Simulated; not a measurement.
**C2H7BrSi: vertical energies of changing the electron count, by script**

Wanted for C2H7BrSi: vertical energies of changing the electron count. SMILES: [SiH3]CCBr.

Computed with an electronic-structure code, driven from Python. Level of theory: Hartree-Fock/def2-SVPD.

### 1 Starting point

Bond lengths: Si1–C2 1.843 Å, C2–C3 1.501 Å, C3–Br4 1.902 Å, Si1–H5 1.511 Å, Si1–H6 1.553 Å, Si1–H7 1.468 Å, C2–H8 1.076 Å, C2–H9 1.066 Å, C3–H10 1.069 Å, C3–H11 1.133 Å. Angles (14 of 18 angles, heavy atoms first): Si1–C2–C3 113.0°, C2–C3–Br4 112.7°, Si1–C2–H8 106.9°, Si1–C2–H9 109.6°, C3–C2–H8 109.6°, C3–C2–H9 110.5°, C2–Si1–H5 110.2°, C2–Si1–H6 109.3°, C2–Si1–H7 113.3°, C2–C3–H10 114.3°, C2–C3–H11 111.0°, Br4–C3–H10 107.0°, Br4–C3–H11 103.5°, H8–C2–H9 106.9°.

The script holds or builds the structure itself.

### 2 The code

ip_c2h7brsi.py reads:

```python
"""Removing and adding an electron on C2H7BrSi at fixed geometry."""

import dft as az
from ase import Atoms

BASIS_SET = "def2-SVPD"
FUNCTIONAL = "hf"


def energy(molecule, charge=0, unpaired=0):
    calc = (
        molecule.calculation()
        .basis(gaussian=BASIS_SET)
        .functional(FUNCTIONAL)
    )
    if charge:
        calc = calc.charge(charge)
    if unpaired:
        calc = calc.spin("collinear", total=unpaired)
    return calc.run(threads=1, backend="cpu").report["free_energy_ev"]

atoms = Atoms(["Si", "C", "C", "Br", "H", "H", "H", "H", "H", "H", "H"], positions=[
    (0.0764, 1.4923, 0.1251),
    (-0.5762, -0.2298, 0.1839),
    (0.4176, -1.2508, -0.2897),
    (-0.2378, -3.0309, -0.1508),
    (0.4015, 1.8777, -1.2988),
    (-1.0344, 2.4787, 0.5786),
    (1.2524, 1.6974, 0.9797),
    (-0.8394, -0.4296, 1.2084),
    (-1.4751, -0.2916, -0.3851),
    (0.7407, -1.1145, -1.2993),
    (1.3398, -1.2559, 0.3686),
])
molecule = az.Crystal.molecule_from_ase(atoms)

# total-energy differences at one geometry
parent = energy(molecule, 0, 0)
cation = energy(molecule, 1, 1)
print(f"E(N)   = {parent:.5f} eV")
print(f"E(N-1) = {cation:.5f} eV  (1 unpaired)")
print(f"vertical ionisation energy {cation - parent:.3f} eV")
anion = energy(molecule, -1, 1)
print(f"E(N+1) = {anion:.5f} eV  (1 unpaired)")
print(f"vertical electron affinity {parent - anion:.3f} eV" + ("" if anion < parent else " (unbound in this basis)"))
print(f"fundamental gap IP - EA = {cation + anion - 2 * parent:.3f} eV")
```

### 3 The input behind the calls

The engine receives this input (first run):

```yaml
crystal:
  periodic: [false, false, false]
  atoms:
    - { symbol: Si, position_ang: [0.0764, 1.4923, 0.1251] }
    - { symbol: C, position_ang: [-0.5762, -0.2298, 0.1839] }
    - { symbol: C, position_ang: [0.4176, -1.2508, -0.2897] }
    - { symbol: Br, position_ang: [-0.2378, -3.0309, -0.1508] }
    - { symbol: H, position_ang: [0.4015, 1.8777, -1.2988] }
    - { symbol: H, position_ang: [-1.0344, 2.4787, 0.5786] }
    - { symbol: H, position_ang: [1.2524, 1.6974, 0.9797] }
    - { symbol: H, position_ang: [-0.8394, -0.4296, 1.2084] }
    - { symbol: H, position_ang: [-1.4751, -0.2916, -0.3851] }
    - { symbol: H, position_ang: [0.7407, -1.1145, -1.2993] }
    - { symbol: H, position_ang: [1.3398, -1.2559, 0.3686] }
basis:
  gaussian:
    orbitals: def2-SVPD
hamiltonian:
  xc: hf
```

### 4 Launch

Started as:

```
$ python ip_c2h7brsi.py
```

What it wrote:

```text
E(N)   = -80020.42283 eV
E(N-1) = -80010.94512 eV  (1 unpaired)
vertical ionisation energy 9.478 eV
E(N+1) = -80018.38128 eV  (1 unpaired)
vertical electron affinity -2.042 eV (unbound in this basis)
fundamental gap IP - EA = 11.519 eV
```

Wall time 2 min (1 thread of Arm Neoverse V1, shared host); peak memory 0.91 GiB.

### 5 Inputs of later runs

The engine's inputs for the other runs:

Run 2, against run 1:

```diff
@@ -19,0 +20,4 @@
+magnetization:
+  spin_polarized: true
+  initial_magnetization: 1.0
+total_charge: 1.0
```

Run 3, against run 1:

```diff
@@ -19,0 +20,4 @@
+magnetization:
+  spin_polarized: true
+  initial_magnetization: 1.0
+total_charge: -1.0
```

Lines on the test bed's own set-up are left out of the output.

### 6 The runs side by side

One row for each of the 3 runs:

```csv
run,system,unpaired or total moment,energy (eV),<S²>,SCF cycles,CPU time (s)
1,C2H7BrSi,not set,-80020.4228,0.00,12,2.7
2,"C2H7BrSi, charge +1",1,-80010.9451,0.76,175,55
3,"C2H7BrSi, charge -1",1,-80018.3813,0.75,227,64
```

Totals carry meaning only in balanced differences at one level of theory.

### 7 What came out

```
                  quantity      value
vertical ionisation energy   9.478 eV
vertical electron affinity  -2.042 eV
             runs compared          3
```

The ionisation energy is a difference of two total energies at the neutral geometry. The added electron isn't bound in this basis, so the negative affinity reflects the basis as much as the molecule. At this unrelaxed geometry removing an electron costs 9.48 eV and an added one is unbound in this basis (by 2.04 eV). Caveats:
- The geometry is a force-field or estimated start, not a minimum of this method, and the basis set is short of its limit. All parts are taken at fixed geometry, without zero-point energy. At an unrelaxed start these energies can be a whole eV from those at the minimum, and a small affinity can change sign.
- A negative electron affinity means that the anion is unbound here; its size hangs on the basis and tends to about zero as the basis grows, and so does its part in any gap built on it.
